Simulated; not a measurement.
# Exchange and kinetic functionals tested on atomic densities: Pu⁷⁶⁺, Ti¹⁰⁺, Br²⁺, Tl²⁺, Ga²⁺, O⁴⁺

One table from this session's results is given with a row withheld; the runs are named, their logs left out.

Method: non-relativistic Kohn-Sham, PBE, spin-polarised, spherical densities, point nucleus; open shells are filled with parallel spins first. Code: a radial shooting solver on a logarithmic mesh, Libxc functionals.

### Starting point

```
species : Pu⁷⁶⁺ ([Ar]), Ti¹⁰⁺ ([Ne] 3s2), Br²⁺ ([Ar] 3d10 4s2 4p3), Tl²⁺ ([Xe] 4f14 5d10 6s1), Ga²⁺ ([Ar] 3d10 4s1), O⁴⁺ ([He] 2s2)
```

The first run:

Settings of this run:

```text
Z 94
configuration [Ar]
relativity non-relativistic
functional pbe,pbe
spin polarised
nucleus point
```

Among the steps run: Pu⁷⁶⁺, [Ar].

One of the session's tables, all rows but one given; the rest of the session is left out.

From the orbitals of this run (lengths in bohr):

```
level      <r>  outermost maximum (interpolated)  90 % within  nodes
   1s  0.01608                            0.0107       0.0286      0
   2s  0.06660                            0.0575        0.102      1
   2p  0.05613                            0.0445       0.0902      0
   3s   0.1564                             0.149        0.226      2
   3p        ?                                 ?            ?      ?
```

**Question.** Estimate the row for 3p.

**Answer.** <r>: 0.1471; outermost maximum (interpolated): 0.139; 90 % within: 0.217; nodes: 1. In the column «<r>» it lies between 2s (0.06660) and 3s (0.1564).

Run times: 6 timed runs behind this took 0.06 to 0.22 s of wall time each (median 0.11 s), on one thread (processor not recorded).
